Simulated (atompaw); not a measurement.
**H: generating and testing a PAW (atompaw) potential**

Aim: build the potential from the settings below, then test how well it stands in for the atom: scattering, ghost states and the plane-wave cutoff that it needs.

Method: atompaw 4.2.0.5, PBE, scalar-relativistic.

## (1) The atom and the settings

Typed settings, in words:

```json
{"element": "hydrogen (H, Z = 1)", "type": "PAW", "frozen core": "none", "valence charge": "1", "reference configuration": "1s1", "partial waves": "1s (bound); 1s channel at 0.05 Ry; 2p channel at 0.5 Ry", "local potential": "bessel scheme, radius 1.00 bohr", "core correction": "not asked for", "augmentation charge": "sinc compensation charge, radius 1.05 bohr; PAW radius 1.40 bohr; waves and projectors: bloechl"}
```

An earlier all-electron run gives the scale for the radii.

All-electron outer shells of the reference configuration (PBE, scalar-relativistic, ld1.x):

| shell | level (eV) | outermost node (bohr) | outermost maximum (bohr) |
| --- | --- | --- | --- |
| 1s | -6.49 | – | 1.03 |

## (2) Generating the potential

The input, H.input:

```
H 1
GGA-PBE scalarrelativistic loggrid 1500 logderivrange -2 5 176
1 0 0 0 0 0
1 0 1
0 0 0
v
1
1.40 1.05 1.00 1.20
y
0.05
n
y
0.5
n
bloechl sinc
bessel
PWSCFOUT
UPFDX 0.0125d0 UPFXMIN -7.d0 UPFZMESH 1.d0
END
```

Command:

```sh
atompaw < H.input > H.log
```

Output in the file H (summary file):

```text
 Completed calculations for H (AE)

 Exchange-correlation type: GGA, Perdew-Burke-Ernzerhof

 Radial integration grid is logarithmic 
 r0 =   6.3033849E-03 h =   6.3033849E-03   n =      1500 rmax =   8.0000000E+01

 Scalar relativistic calculation

 AEatom converged in  19 iterations
   nz     =   1.00
   delta  =       3.489477970278E-18

 All Electron Orbital energies:         
  n  l      occupancy      energy
  1  0      1.0000000E+00 -4.7720390E-01

 Total energy
   Total                    :       -0.91786924245381

 ---
 Completed calculations for H (SC)

 Exchange-correlation type: GGA, Perdew-Burke-Ernzerhof

 Radial integration grid is logarithmic 
 r0 =   6.3033849E-03 h =   6.3033849E-03   n =      1500 rmax =   8.0000000E+01

 Scalar relativistic calculation

 SCatom converged in   1 iterations
   nz     =   1.00
   delta  =       3.609819067908E-20

 Valence Electron Orbital energies:         
  n  l      occupancy      energy
   1  0      1.0000000E+00 -4.7720390E-01

 Total energy
   Total                    :       -0.91786924245381
   Valence                  :       -0.91786924245381

 PAW parameters: 
       lmax =            1
         rc =    1.4009441833267322     
        irc =          859
   rc_shape =    1.0467353449525274     
    rc_vloc =   0.99495033429180457     
    rc_core =    1.1957738572326919     
   Vloc: truncated form - Vps(r)=A.sin(qr)/r for r<rc
   Projector type: Bloechl + Gram-Schmidt ortho.
   Sinc^2 compensation charge shape zeroed at   1.0467E+00

 Number of basis functions     3
 No.   n  nodes  l      Energy         Cp coeff         Occ
  1    1    0    0   -0.4772039E+00  0.2147975E+01  0.1000000E+01
  2  999    1    0    0.5000000E-01  0.3631328E+02  0.0000000E+00
  3  999    0    1    0.5000000E+00  0.6625208E+00  0.0000000E+00

 Eigenvalues of overlap operator (in the basis of projectors):
    1        1.61321286E-02
    2        3.91097264E+00
    3        8.88343466E+00

 Orbital leakage outside PAW augmentation regions
   orb  is_core?  %out_of_sphere
   1 0    F          51.39

 Summary of PAW energies
   Total valence energy     :     -0.91787146054099
   Smooth energy            :      0.99828640895419
   One center               :     -1.91615786949517
   Smooth kinetic           :      0.76109295727759
   Vloc energy              :      0.09156423241779
   Smooth exch-corr         :     -0.46641328944775
   One-center xc            :     -0.03631649955936
```

Run time: 0.18 s. Hardware: 1 thread of Intel Xeon 6975P-C, shared host.

All-electron and pseudo partial waves u(r) = r·R(r), from the program's wave files:

```csv
r (bohr),1s AE,1s PS
0.054,0.0982,0.0676
0.108,0.1859,0.1343
0.162,0.2638,0.1994
0.215,0.3317,0.2609
0.269,0.3928,0.3206
0.323,0.4464,0.3767
0.377,0.4932,0.4286
0.431,0.5339,0.4760
0.485,0.5688,0.5188
0.538,0.5982,0.5560
0.592,0.6235,0.5890
0.646,0.6446,0.6173
0.700,0.6618,0.6410
0.754,0.6756,0.6602
0.808,0.6863,0.6754
0.862,0.6942,0.6868
0.915,0.6995,0.6946
0.969,0.7026,0.6997
1.023,0.7037,0.7020
1.077,0.7029,0.7020
1.131,0.7005,0.7001
1.185,0.6967,0.6965
1.238,0.6917,0.6916
1.292,0.6854,0.6854
1.346,0.6781,0.6781
1.400,0.6699,0.6699
```

## (3) Scattering by logarithmic derivatives

Taken from the files of the generation run. The phase is arctan(r·u′/u) with u = r·R, unwrapped, with energies in Ry. A pole is an energy at which the radial function vanishes at the test radius. The pseudo phase is shifted by a multiple of π to meet the all-electron one at the reference energy. Levels narrower than the energy grid can be missing from the poles. The last column is the largest difference on the grid between −1 and +1 Ry.

| channel | radius (bohr) | reference (Ry) | poles AE | poles PS | window around the reference with phases within 0.05 rad (Ry) | largest difference near zero (rad) |
| --- | --- | --- | --- | --- | --- | --- |
| s | 1.40 | -0.48 | 1.84 | 1.79, 4.08 | below 2.7 | 0.001 |
| p | 1.40 | 0.50 | none | none | the whole range | 0.000 |

Phases (rad) along the scan:

```csv
E (Ry),s AE,s PS,p AE,p PS
-2.00,0.885,0.883,1.161,1.161
-1.52,0.702,0.701,1.130,1.130
-1.04,0.367,0.367,1.091,1.091
-0.56,-0.208,-0.208,1.044,1.044
-0.08,-0.804,-0.804,0.982,0.982
0.40,-1.165,-1.165,0.900,0.900
0.88,-1.363,-1.364,0.788,0.788
1.36,-1.486,-1.488,0.628,0.628
1.84,-1.571,-1.579,0.396,0.397
2.32,-1.636,-1.658,0.076,0.077
2.80,-1.692,-1.758,-0.300,-0.298
3.28,-1.742,-2.120,-0.644,-0.641
3.76,-1.793,-4.548,-0.902,-0.899
4.24,-1.846,-4.751,-1.082,-1.079
4.72,-1.907,-4.821,-1.208,-1.205
```

## (4) Cutoff and ghost test in a Bessel basis

A separate test, outside the generator: the pseudo-atom's Hamiltonian at the reference potential is diagonalised in spherical Bessel functions j_l(qr) that vanish at 20 bohr, with q² up to the cutoff.

All-electron valence levels (Ry): 1s -0.4772. The lowest levels of each channel (Ry) by cutoff; the last column sums, over occupied levels, occupation times the distance from the level at 400 Ry. A positive value at high cutoff is not a bound level.

```csv
cutoff (Ry),s #1,p #1,d #1,f #1,Σ f·Δε (mRy)
8,-0.4630,0.0293,0.0770,0.1190,14.2
10,-0.4695,0.0293,0.0770,0.1190,7.7
12,-0.4731,0.0293,0.0770,0.1190,4.1
15,-0.4751,0.0293,0.0770,0.1190,2.1
18,-0.4765,0.0293,0.0770,0.1190,0.7
21,-0.4769,0.0293,0.0770,0.1190,0.3
25,-0.4771,0.0293,0.0770,0.1190,0.1
400,-0.4772,0.0293,0.0770,0.1190,0.0
```

The sum stays within 10 mRy from 10 Ry and within 1 mRy from 18 Ry. The sum leaves out empty levels, which can need more. Ghost test: no level below the all-electron spectrum of its channel (s, p, d, f tested).

## (5) Summary of results

| quantity | value |
| --- | --- |
| cutoffs for 10 and 1 mRy, occupied levels | 10 Ry and 18 Ry |
| bound ghosts | none found |
| largest phase difference near zero energy, channels read | 0.001 rad |
| lowest eigenvalue of the overlap (Bessel basis) | 0.003 (s) |
| share of valence orbitals outside the PAW sphere | 1s 51 % |
| UPF file | written |

In words: The overlap operator is nearly singular (0.003). It counts as soft on the atom, with 10 Ry needed at the looser tolerance. It is free of bound ghosts as far as tested. Near zero energy the phases of the channels with partial waves agree within 0.001 rad. All of this concerns the isolated atom, not yet a solid.
